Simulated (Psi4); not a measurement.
**KI (Potassium Iodide): HF/STO-3G**

Aim: the vertical ionisation energy of KI (Potassium Iodide) at HF/STO-3G, from 2 runs. 

Program for the calculation: Psi4 1.11.

1 further run of the same task is left out (set aside as unsound or not needed). Runs told in other sessions of the task aren't counted.

## 1. The molecule

KI has 2 atoms, charge 0, and is taken as a singlet. As SMILES, `[K][I]`. Geometry: the measured bond length.

Bond lengths: K1–I2 3.048 Å.

## 2. Energy and gradient at HF/STO-3G

Contents of calc.py:

```python
import psi4

psi4.set_memory(1600000000)
psi4.set_num_threads(1)
psi4.set_output_file('run.log', False)

m = psi4.geometry("""
0 1
K      0.000000     0.000000     0.000000
I      0.000000     0.000000     3.047844
symmetry c1
""")

psi4.set_options({
    'puream': True,
    'e_convergence': 1e-09,
    'd_convergence': 1e-08,
    'scf_type': 'pk',
})

result = psi4.gradient("scf/STO-3G")
print('gradient / Eh bohr^-1')
print(result.np.round(6))
```

On the command line:

```bash
python calc.py
```

run.log:

```text
[...]
  Running in c1 symmetry.
[...]
  Nuclear repulsion =  174.838820866386214
[...]
  Multiplicity = 1
[...]
  Nalpha       = 36
  Nbeta        = 36
[...]
    Number of basis functions: 40
[...]
   @RHF iter   1: -7443.81706226007464   -1.46249e+00   3.18883e-03 DIIS/ADIIS
[...]
   @RHF iter   9: -7443.85764241441848   -2.72848e-12   4.88124e-10 DIIS
[...]
    Orbital Energies [Eh]
    ---------------------
    Doubly Occupied:
       1A   -1164.233936     2A   -176.976262     3A   -168.258137
       4A   -168.257794     5A   -168.257794     6A   -131.991964
       7A    -35.426121     8A    -32.362396     9A    -32.360650
      10A    -32.360650    11A    -23.178536    12A    -23.178062
      13A    -23.178062    14A    -23.176566    15A    -23.176566
      16A    -14.210549    17A    -11.315098    18A    -11.315098
      19A    -11.314552    20A     -6.377686    21A     -4.983282
      22A     -4.976782    23A     -4.976782    24A     -1.787935
      25A     -1.785835    26A     -1.785835    27A     -1.780068
      28A     -1.780068    29A     -1.716523    30A     -0.932779
      31A     -0.932779    32A     -0.931659    33A     -0.532155
      34A     -0.183086    35A     -0.167310    36A     -0.167310
[...]
  @RHF Final Energy: -7443.85764241441848
   => Energetics <=
    Nuclear Repulsion Energy =            174.8388208663862144
    One-Electron Energy =              -10616.7395881388802081
    Two-Electron Energy =                2998.0431248580762258
    Total Energy =                      -7443.8576424144184784
[...]
 Multipole Moments:
 ------------------------------------------------------------------------------------
     Multipole            Electronic (a.u.)      Nuclear  (a.u.)        Total (a.u.)
 ------------------------------------------------------------------------------------
 L = 1.  Multiply by 2.5417464519 to convert [e a0] to [Debye]
 Dipole X            :          0.0000000            0.0000000            0.0000000
 Dipole Y            :          0.0000000            0.0000000            0.0000000
 Dipole Z            :          8.0294953          -12.0182385           -3.9887432
 Magnitude           :                                                    3.9887432
[...]
  -Total Gradient:
     Atom            X                  Y                   Z
    ------   -----------------  -----------------  -----------------
       1       -0.000000000000    -0.000000000000    -0.004945149409
       2        0.000000000000     0.000000000000     0.004945148589
[...]
```

The script printed:

```text
gradient / Eh bohr^-1
[[-0.       -0.       -0.004945]
 [ 0.        0.        0.004945]]
```

It took 3.3 s on 1 thread of Intel Xeon Platinum 8259CL at 2.50GHz (Skylake/Cascade Lake), shared host; peak memory 0.19 GiB.

## 3. The doublet cation, same level

Contents of input.json:

```json
{
  "schema_name": "qcschema_input",
  "schema_version": 1,
  "molecule": {
    "schema_name": "qcschema_molecule",
    "schema_version": 2,
    "symbols": ["K", "I"],
    "geometry": [0.0, 0.0, 0.0, 0.0, 0.0, 5.75959043],
    "molecular_charge": 1,
    "molecular_multiplicity": 2,
    "fix_symmetry": "c1"
  },
  "driver": "gradient",
  "model": {
    "method": "hf",
    "basis": "STO-3G"
  },
  "keywords": {
    "reference": "uhf",
    "puream": true,
    "e_convergence": 1e-09,
    "d_convergence": 1e-08,
    "scf_type": "pk",
    "maxiter": 100,
    "scf_properties": ["MULLIKEN_CHARGES", "WIBERG_LOWDIN_INDICES", "QUADRUPOLE"]
  }
}
```

On the command line:

```bash
psi4 --qcschema input.json -n 1 --memory 1600MB
```

stdout (excerpt; [...] marks lines left out):

```text
[...]
  Running in c1 symmetry.
[...]
  Nuclear repulsion =  174.838820961093916
[...]
  Multiplicity = 2
[...]
  Nalpha       = 36
  Nbeta        = 35
[...]
    Number of basis functions: 40
[...]
   @UHF iter   1: -7443.70420913478574   -1.34964e+00   2.27368e-03 DIIS/ADIIS
[...]
   @UHF iter   8: -7443.71322045870329   -6.36646e-12   5.09050e-09 DIIS
[...]
   @S^2 Observed:                7.509917782E-01
[...]
  @UHF Final Energy: -7443.71322045870329
   => Energetics <=
    Nuclear Repulsion Energy =            174.8388209610939157
    One-Electron Energy =              -10591.9530572420208046
    Two-Electron Energy =                2973.4010158222226892
    Total Energy =                      -7443.7132204587032902
  UHF NO Occupations:
  HONO-2 :   34  A 1.9999822
  HONO-1 :   35  A 1.9995313
  HONO-0 :   36  A 1.0000000
  LUNO+0 :   37  A 0.0004687
  LUNO+1 :   38  A 0.0000178
[...]
 Multipole Moments:
 ------------------------------------------------------------------------------------
     Multipole            Electronic (a.u.)      Nuclear  (a.u.)        Total (a.u.)
 ------------------------------------------------------------------------------------
 L = 1.  Multiply by 2.5417464519 to convert [e a0] to [Debye]
 Dipole X            :          0.0000000            0.0000000            0.0000000
 Dipole Y            :         -0.0000000            0.0000000           -0.0000000
 Dipole Z            :          8.3178518          -12.0182385           -3.7003867
 Magnitude           :                                                    3.7003867
 L = 2.  Multiply by 1.3450342976 to convert [e a0^2] to [Debye ang]
 Quadrupole XX       :        -26.0587401            0.0000000          -26.0587401
 Quadrupole XY       :         -1.1536698            0.0000000           -1.1536698
[...]
  Mulliken Charges: (a.u.)
   Center  Symbol    Alpha    Beta     Spin     Total
[...]
  -Total Gradient:
     Atom            X                  Y                   Z
    ------   -----------------  -----------------  -----------------
       1       -0.000000000000     0.000000000000     0.024197686062
       2        0.000000000000    -0.000000000000    -0.024197686039
[...]
```

The result, in JSON:

```text
{
 "driver": "gradient",
 "model": {
  "method": "hf",
  "basis": "STO-3G"
 },
 "success": true,
 "return_result": [-1.80033406796343e-16, 4.2976764884233677e-16, 0.024197686061709675, 1.8003340679488892e-16, -4.2976764884190664e-16, -0.02419768603926714],
 "properties": {
  "calcinfo_nbasis": 40,
  "calcinfo_nmo": 40,
  "calcinfo_nalpha": 36,
  "calcinfo_nbeta": 35,
  "calcinfo_natom": 2,
  "nuclear_repulsion_energy": 174.83882096109392,
  "return_energy": -7443.713220458703,
  "return_gradient": [-1.80033406796343e-16, 4.2976764884233677e-16, 0.024197686061709675, 1.8003340679488892e-16, -4.2976764884190664e-16, -0.02419768603926714],
  "scf_one_electron_energy": -10591.95305724202,
  "scf_two_electron_energy": 2973.4010158222227,
  "scf_dipole_moment": [9.135716781270947e-15, -1.7113455336437642e-14, -3.700386705417083],
  "scf_total_energy": -7443.713220458703,
  "scf_total_gradient": [-1.80033406796343e-16, 4.2976764884233677e-16, 0.024197686061709675, 1.8003340679488892e-16, -4.2976764884190664e-16, -0.02419768603926714],
  "scf_iterations": 8
 }
}
```

Wall time 3.6 s (1 thread of Intel Xeon Platinum 8259CL at 2.50GHz (Skylake/Cascade Lake), shared host); peak memory 0.19 GiB.

## 4. Summary of results

Level: HF/STO-3G.

```
                                          quantity           value
                          singlet KI: total energy  -7443.85764 Eh
                         singlet KI: dipole moment         10.14 D
                           singlet KI: HOMO energy        -4.55 eV
                           singlet KI: LUMO energy         3.91 eV
                         singlet KI: HOMO–LUMO gap         8.47 eV
              singlet KI: largest force on an atom      0.254 eV/Å
                      doublet cation: total energy  -7443.71322 Eh
doublet cation: HOMO energy (highest over α and β)       -12.74 eV
 doublet cation: LUMO energy (lowest over α and β)        -3.49 eV
                              doublet cation: ⟨S²⟩           0.751
          doublet cation: largest force on an atom      1.244 eV/Å
vertical ionisation energy (to the doublet cation)        3.930 eV
```

What this shows: Removing an electron at fixed nuclei costs 3.93 eV (379 kJ/mol). The largest force (singlet KI) is 0.25 eV/Å: the shape isn't a stationary point for this species at this level. −ε(HOMO) before ionisation, 4.55 eV, is 0.62 eV above this ionisation energy. In a minimal basis such a difference can be off by several eV, whatever the method. Relativity is left out (singlet KI) although the molecule holds a heavy atom. Relativity is left out (doublet cation) although the molecule holds a heavy atom.
